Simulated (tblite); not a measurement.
**IPEA1-xTB run of C2H4B2 (SMILES BB1C=C1)**

Aim: the energy change on altering one bond length of C2H4B2 at IPEA1-xTB, from 2 runs. 

The calculation is run with tblite 0.8.0.

18 further runs of the same task are left out: 18 set aside as unsound or not needed.

### Step 1. The structure to begin with

C2H4B2 has 8 atoms, charge 0, and is taken as a singlet. As SMILES, `BB1C=C1`. The shape is that of a GFN2-xTB optimisation.

Bond lengths: B1–B2 1.656 Å, B2–C3 1.491 Å, B2–C4 1.491 Å, C3–C4 1.355 Å, B1–H5 1.174 Å, B1–H6 1.174 Å, C3–H7 1.072 Å, C4–H8 1.072 Å. Some angles: B1–B2–C3 153.0°, B1–B2–C4 152.9°, C3–B2–C4 54.1°, B2–C3–C4 63.0°, B2–C4–C3 63.0°, B2–B1–H5 122.5°, B2–B1–H6 122.6°, B2–C3–H7 160.0°, C4–C3–H7 137.1°, B2–C4–H8 159.9°.

### Step 2. Energy and forces at IPEA1-xTB

The input, start.xyz:

```xyz
8

B     -0.691760     1.480340    -0.546550
B     -0.024880     0.058490    -0.022460
C      0.987160    -0.736620     0.729470
C      0.024480    -1.428170     0.072410
H     -1.653780     1.516520    -1.219270
H     -0.235910     2.529260    -0.280290
H      1.836490    -0.963750     1.342540
H     -0.241800    -2.456080    -0.075850
```

The input, job.py:

```python
import json
import numpy as np
from ase.io import read
from tblite.ase import TBLite
from ase.units import Debye

molecule = read("start.xyz")
start = molecule.get_positions()

molecule.calc = TBLite(
    method="IPEA1-xTB",
    multiplicity=1,
    accuracy=0.1,
    spin_polarization=1.0,
    verbosity=0,
)
print(f"Energy: {molecule.get_potential_energy():.6f} eV")
print(f"Dipole: {np.linalg.norm(molecule.get_dipole_moment()) / Debye:.4f} D")
print("Charges:", np.round(molecule.get_charges(), 4))
print("Forces (eV/angstrom):")
for a, F in zip(molecule, molecule.get_forces()):
    print(f"{a.symbol:<2} {F[0]:11.6f} {F[1]:11.6f} {F[2]:11.6f}")
json.dump(dict(energy=molecule.get_potential_energy(), forces=molecule.get_forces().tolist(), dipole=molecule.get_dipole_moment().tolist(), charges=molecule.get_charges().tolist(),
               symbols=molecule.get_chemical_symbols(), start=start.tolist(), final=molecule.positions.tolist()), open("results.json", "w"))
```

Command:

```console
$ python job.py
```

The log of the run:

```text
Energy: -274.012417 eV
Dipole: 2.5456 D
Charges: [-0.0236 -0.1089 -0.0028 -0.0029 -0.0097 -0.0097  0.0789  0.0789]
Forces (eV/angstrom):
B    -0.200457    0.452522   -0.193210
B     0.040941   -0.103270    0.052587
C     1.866113    0.858184    1.288873
C    -1.533957   -1.593385   -1.032463
H    -0.515664    0.079872   -0.339793
H     0.200682    0.584157    0.111184
H     0.090636   -0.126076    0.077590
H     0.051704   -0.152004    0.035231
```

Run time: 1.2 s. Hardware: 1 thread of Intel Xeon at 2.70GHz, shared host.

### Step 3. The distorted shape at the same level

The input, calc.py:

```python
import json
import numpy as np
from tblite.interface import Calculator
from tblite.interface import symbols_to_numbers

geometry = """
B      0.077841     1.451397    -0.008384
B      0.744721     0.029547     0.515706
C      1.756761    -0.765563     1.267636
C      0.794081    -1.457113     0.610576
H     -1.653780     1.516520    -1.219270
H      0.533691     2.500317     0.257876
H      2.606091    -0.992693     1.880706
H      0.527801    -2.485023     0.462316
"""
lines = [l.split() for l in geometry.strip().splitlines()]
symbols = [l[0] for l in lines]
numbers = np.array(symbols_to_numbers(symbols))
positions = np.array([l[1:4] for l in lines], float) / 0.5291772

xtb = Calculator("IPEA1-xTB", numbers, positions, charge=0, uhf=0)
xtb.set("accuracy", 0.1)
xtb.add("spin-polarization", 1.0)
result = xtb.singlepoint()

print(f"E(total): {result.get('energy') * 2625.4996:.8f} kJ/mol")
eps = np.atleast_2d(result.get("orbital-energies")) * 27.211386
occ = np.atleast_2d(result.get("orbital-occupations"))
filled = occ.sum(axis=0) if eps.shape[0] == 1 else occ[0]
homo = np.nonzero(filled > 0.5)[0].max()
print("  MO   occupation   energy/eV")
for i in range(max(0, homo - 4), min(eps.shape[1], homo + 5)):
    print(f"{i + 1:4d} {filled[i]:10.4f} {eps[0, i]:12.4f}")
mu = result.get("dipole") * 2.541746
print(f"|mu|: {np.linalg.norm(mu):.4f} D, components " + " ".join(f"{c:.4f}" for c in mu))
q = result.get("charges")
g = result.get("gradient")
print("atom     charge      dE/dx        dE/dy        dE/dz   (Eh/bohr)")
for i, s in enumerate(symbols):
    print(f"{s:<2}{i + 1:<3} {q[i]:9.4f} {g[i, 0]:12.7f} {g[i, 1]:12.7f} {g[i, 2]:12.7f}")
print(f"gradient norm {np.linalg.norm(g):.6f} Eh/bohr")
out = {k: np.asarray(result.get(k)).tolist() for k in ("energy", "gradient", "charges", "dipole", "orbital-energies", "orbital-occupations")}
out.update(symbols=symbols, positions=(positions * 0.529177210903).tolist())
json.dump(out, open("results.json", "w"))
```

Command:

```console
$ python calc.py
```

The log of the run:

```text
------------------------------------------------------------
  cycle        total energy    energy error   density error
------------------------------------------------------------
      1     -9.860685019796  -1.0090832E+01   4.0910822E-01
      2     -9.892035161895  -3.1350142E-02   2.6065335E-01
      3     -9.838844680833   5.3190481E-02   1.1755623E-01
      4     -9.910895976479  -7.2051296E-02   1.8245477E-02
      5     -9.913587600789  -2.6916243E-03   6.7700284E-03
      6     -9.913868732883  -2.8113209E-04   3.3385172E-03
      7     -9.913914798074  -4.6065192E-05   1.0004434E-03
      8     -9.913916755098  -1.9570242E-06   5.3275537E-04
      9     -9.913917625836  -8.7073797E-07   8.2506070E-05
     10     -9.913917682935  -5.7098987E-08   5.6701000E-06
     11     -9.913917683093  -1.5793944E-10   8.4140618E-07
------------------------------------------------------------

 total:                                   0.010 sec
E(total): -26028.98691139 kJ/mol
  MO   occupation   energy/eV
   5     1.0000     -15.2580
   6     1.0000     -14.4749
   7     1.0000     -13.8367
   8     1.0000     -13.1644
   9     1.0000     -12.0090
  10     0.0000      -9.6962
  11     0.0000      -7.9646
  12     0.0000      -6.7995
  13     0.0000      -6.1347
|mu|: 3.7774 D, components 2.2910 -2.4692 1.7097
atom     charge      dE/dx        dE/dy        dE/dz   (Eh/bohr)
B 1      0.0152    0.0652576   -0.0044784    0.0461474
B 2     -0.1076    0.0172909   -0.0080947    0.0120070
C 3      0.0064   -0.0361270   -0.0124859   -0.0251171
C 4     -0.0019    0.0269330    0.0300196    0.0181312
H 5     -0.0572   -0.0775683    0.0027343   -0.0544313
H 6     -0.0223    0.0072200   -0.0108935    0.0055668
H 7      0.0848   -0.0018743    0.0008908   -0.0015255
H 8      0.0826   -0.0011318    0.0023079   -0.0007785
gradient norm 0.142010 Eh/bohr
```

It took 0.25 s on 1 thread of Intel Xeon at 2.70GHz, shared host.

### Step 4. Summary of results

Level: IPEA1-xTB.

| quantity | value |
| --- | --- |
| first shape: total energy | -10.06977 Eh |
| first shape: dipole moment | 2.55 D |
| first shape: largest force on an atom | 2.441 eV/Å |
| distorted shape: total energy | -9.91392 Eh |
| distorted shape: dipole moment | 3.78 D |
| distorted shape: HOMO energy | -12.01 eV |
| distorted shape: LUMO energy | -9.70 eV |
| distorted shape: HOMO–LUMO gap | 2.31 eV |
| distorted shape: largest force on an atom | 4.875 eV/Å |
| energy change with the B1–H5 bond stretched from 1.174 to 2.114 Å | 4.241 eV |

What this shows: With the B1–H5 bond stretched from 1.174 to 2.114 Å the energy rises by 4.24 eV (409 kJ/mol). The first shape isn't relaxed at this level, so the change isn't measured from a minimum. The largest force (first shape) is 2.44 eV/Å: the shape isn't a stationary point for this species at this level. Mulliken charges (distorted shape) run from -0.11 on B2 to +0.08 on H7.
